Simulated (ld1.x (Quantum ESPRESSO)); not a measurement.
**Pseudopotential generation for Ba: TM, PBE**

Do these settings give a usable potential? It is generated, then checked for transferability, scattering, ghosts and hardness.

Program: ld1.x (Quantum ESPRESSO) 7.5. Reference atom: PBE, scalar-relativistic, spherical and spin-unpolarised. All values are calculated.

**1. The design**

The settings as typed:

```
element                 : barium (Ba, Z = 56)
type                    : norm-conserving Troullier–Martins (Kleinman–Bylander form)
frozen core             : [Xe]
valence charge          : 2
reference configuration : 5d0 6s2 6p0
partial waves           : 6s (bound): rc 3.80 bohr; 6p (bound, empty): rc 3.40 bohr; 5d (bound, empty): rc 3.85 bohr
local potential         : all-electron potential smoothed inside 2.65 bohr (lloc = -2)
core correction         : not asked for
```

The outer shells as boxes (Hund's rule for the drawing; the calculation is spin-unpolarised):

```
[Xe] core
5d [  ][  ][  ][  ][  ]
6s [↑↓]
6p [  ][  ][  ]
```

The nodes and maxima of the atom's own shells, from an earlier all-electron run, set the scale for the radii.

All-electron outer shells of the reference configuration (PBE, scalar-relativistic, ld1.x):

```
shell  level (eV)  outermost node (bohr)  outermost maximum (bohr)
   5s      -33.67                   0.80                      1.47
   5p      -18.74                   0.86                      1.67
   6s       -3.23                   1.97                      4.16
   5d       -2.02                   1.00                      2.49
   6p       -1.24                   2.36                      5.40
```

**2. Generation**

Input file Ba.in:

```
 &input
   title='Ba', zed=56., rel=1, dft='PBE', iswitch=3,
   config='[Xe] 5d0 6s2 6p0',
   nld=3, rlderiv=4.20, eminld=-2.0, emaxld=5.0, deld=0.02
 /
 &inputp
   pseudotype=2, tm=.true., lloc=-2, rcloc=2.65,
   nlcc=.false.,
   file_pseudopw='Ba.UPF', file_wfcaegen='ae.wfc', file_wfcncgen='nc.wfc', file_beta='beta', file_chi='chi'
 /
3
6S  1  0   2.00   0.00  3.80  3.80  0.0
6P  2  1   0.00   0.00  3.40  3.40  0.0
5D  3  2   0.00   0.00  3.85  3.85  0.0
 &test
   configts(1)='5d0 6s2 6p0'
 /
```

Started as:

```console
$ ld1.x < Ba.in > Ba.out
```

What the program wrote to Ba.out (without the banner and most projector matrices):

```text
     Program LD1 v.7.5
     --------------------------- All-electron run ----------------------------

     Ba
     scalar relativistic calculation

     atomic number is 56.00
     dft =PBE   lsd =0 sic =0 latt =0  beta=0.20 tr2=1.0E-14
     Exchange-correlation= PBE
                           (   1   4   3   4   0   0   0)
     mesh =1251 r(mesh) =  99.44933 a.u. xmin = -7.00 dx = 0.01250
     1 Ry =  13.60569312 eV, c = 137.03599908

     n l     nl                  e(Ry)          e(Ha)          e(eV)
     1 0     1S 1( 2.00)     -2738.5853     -1369.2927    -37260.3516
     2 0     2S 1( 2.00)      -432.8599      -216.4299     -5889.3583
     2 1     2P 1( 6.00)      -388.1370      -194.0685     -5280.8732
     3 0     3S 1( 2.00)       -91.3707       -45.6853     -1243.1616
     3 1     3P 1( 6.00)       -77.0351       -38.5175     -1048.1154
     4 0     4S 1( 2.00)       -17.9264        -8.9632      -243.9009
     4 1     4P 1( 6.00)       -13.3031        -6.6515      -180.9974
     3 2     3D 1(10.00)       -56.2210       -28.1105      -764.9254
     5 0     5S 1( 2.00)        -2.4750        -1.2375       -33.6742
     5 1     5P 1( 6.00)        -1.3771        -0.6885       -18.7362
     4 2     4D 1(10.00)        -6.5915        -3.2957       -89.6816
     5 2     5D 1( 0.00)        -0.1483        -0.0742        -2.0184
     6 0     6S 1( 2.00)        -0.2374        -0.1187        -3.2298
     6 1     6P 1( 0.00)        -0.0914        -0.0457        -1.2431

     final scf error:  4.6E-15 reached in  24 iterations

     Etot =  -16271.136493 Ry,   -8135.568246 Ha, -221380.089882 eV

     Ekin =   17177.543448 Ry,    8588.771724 Ha,  233712.384758 eV
     Encl =  -39371.507813 Ry,  -19685.753907 Ha, -535676.653095 eV
     Eh   =    6317.763271 Ry,    3158.881635 Ha,   85957.548284 eV
     Exc  =    -394.935398 Ry,    -197.467699 Ha,   -5373.369828 eV

     normalization and overlap integrals

     s(1S/1S) =  1.000000  <r> =   0.0256  <r2> =    0.0009  r(max) =   0.0164
     s(2S/2S) =  1.000000  <r> =   0.1097  <r2> =    0.0142  r(max) =   0.0930
     s(2P/2P) =  1.000000  <r> =   0.0962  <r2> =    0.0113  r(max) =   0.0742
     s(3S/3S) =  1.000000  <r> =   0.2919  <r2> =    0.0974  r(max) =   0.2657
     s(3P/3P) =  1.000000  <r> =   0.2899  <r2> =    0.0975  r(max) =   0.2591
     s(4S/4S) =  1.000000  <r> =   0.6739  <r2> =    0.5124  r(max) =   0.6217
     s(4P/4P) =  1.000000  <r> =   0.7155  <r2> =    0.5822  r(max) =   0.6535
     s(3D/3D) =  1.000000  <r> =   0.2666  <r2> =    0.0839  r(max) =   0.2148
     s(5S/5S) =  1.000000  <r> =   1.6386  <r2> =    3.0189  r(max) =   1.4728
     s(5P/5P) =  1.000000  <r> =   1.9202  <r2> =    4.1873  r(max) =   1.6689
     s(4D/4D) =  1.000000  <r> =   0.8004  <r2> =    0.7442  r(max) =   0.6957
     s(5D/5D) =  1.000000  <r> =   3.5600  <r2> =   15.5520  r(max) =   2.4897
     s(6S/6S) =  1.000000  <r> =   4.7902  <r2> =   25.9466  r(max) =   4.1564
     s(6P/6P) =  1.000000  <r> =   6.4470  <r2> =   47.4223  r(max) =   5.4040

     ------------------------ End of All-electron run ------------------------

     --------------------- Generating NC pseudopotential ---------------------

      Generating local potential from pseudized AE potential:
      Matching radius rcloc =   2.6500
      Enforcing V''(0)=0 (lloc=-2)

      Local pseudo, rcloc= 2.650 Estimated cut-off energy=     4.60 Ry

      Wfc   6S  rcut= 3.761  Using Troullier-Martins method

      Wfc   6P  rcut= 3.403  Using Troullier-Martins method

      Wfc   5D  rcut= 3.856  Using Troullier-Martins method

     ------------------- End of pseudopotential generation -------------------

     [... the all-electron block is printed once more ...]


     Computing logarithmic derivative in   4.18254
     Computing logarithmic derivative in   4.18254
     Computing the partial wave expansion
     R is outside the sphere for l=    0 j= 0.00
     R is outside the sphere for l=    1 j= 0.00
     R is outside the sphere for l=    2 j= 0.00

     ---------------------- Testing the pseudopotential ----------------------

     Ba
     scalar relativistic calculation

     atomic number is 56.00   valence charge is  2.00
     dft =PBE   lsd =0 sic =0 latt =0  beta=0.20 tr2=1.0E-14
     mesh =1251 r(mesh) =  99.44933 xmin = -7.00 dx = 0.01250

     n l     nl             e AE (Ry)        e PS (Ry)    De AE-PS (Ry)
     3 2     5D   1( 0.00)       -0.14835       -0.14835        0.00000
     1 0     6S   1( 2.00)       -0.23738       -0.23738        0.00000
     2 1     6P   1( 0.00)       -0.09137       -0.09137       -0.00000

     eps = 8.1E-15  iter =  6

     Etot =  -16271.136493 Ry,   -8135.568246 Ha, -221380.089882 eV
     Etotps =    -1.096400 Ry,      -0.548200 Ha,     -14.917281 eV

     Ekin =       0.247075 Ry,       0.123537 Ha,       3.361623 eV
     Encl =      -1.999529 Ry,      -0.999765 Ha,     -27.204984 eV
     Ehrt =       0.750934 Ry,       0.375467 Ha,      10.216973 eV
     Ecxc =      -0.445360 Ry,      -0.222680 Ha,      -6.059427 eV
     Epseu=       0.350481 Ry,       0.175240 Ha,       4.768535 eV

     ---------------------- End of pseudopotential test ----------------------
```

It took 2 s on 1 thread of Neoverse-V1, shared host. (Generation and the later configuration tests together.)

Partial waves on a coarse radial grid (AE all-electron, PS pseudo):

```tsv
r (bohr)	6s AE	6s PS	5d AE	5d PS
0.192	-0.0944	0.0091	0.1413	0.0015
0.385	0.0690	0.0186	-0.0981	0.0118
0.578	0.1404	0.0291	-0.2325	0.0377
0.770	0.0065	0.0410	-0.1738	0.0823
0.962	-0.1446	0.0548	-0.0296	0.1450
1.155	-0.2291	0.0713	0.1270	0.2213
1.348	-0.2391	0.0910	0.2639	0.3031
1.540	-0.1938	0.1145	0.3712	0.3814
1.732	-0.1155	0.1423	0.4493	0.4489
1.925	-0.0213	0.1750	0.5020	0.5009
2.118	0.0753	0.2123	0.5337	0.5354
2.310	0.1660	0.2534	0.5491	0.5533
2.502	0.2471	0.2972	0.5528	0.5576
2.695	0.3169	0.3420	0.5481	0.5520
2.888	0.3748	0.3853	0.5375	0.5400
3.080	0.4211	0.4245	0.5232	0.5243
3.272	0.4571	0.4578	0.5065	0.5068
3.465	0.4840	0.4841	0.4883	0.4884
3.658	0.5029	0.5029	0.4696	0.4696
3.850	0.5148	0.5148	0.4506	0.4506
4.043	0.5205	0.5205	0.4314	0.4314
4.235	0.5208	0.5208	0.4123	0.4123
4.428	0.5165	0.5165	0.3931	0.3931
4.620	0.5081	0.5081	0.3742	0.3742
4.812	0.4965	0.4965	0.3554	0.3554
5.005	0.4820	0.4820	0.3369	0.3369
```

[end of part 1 of 2]
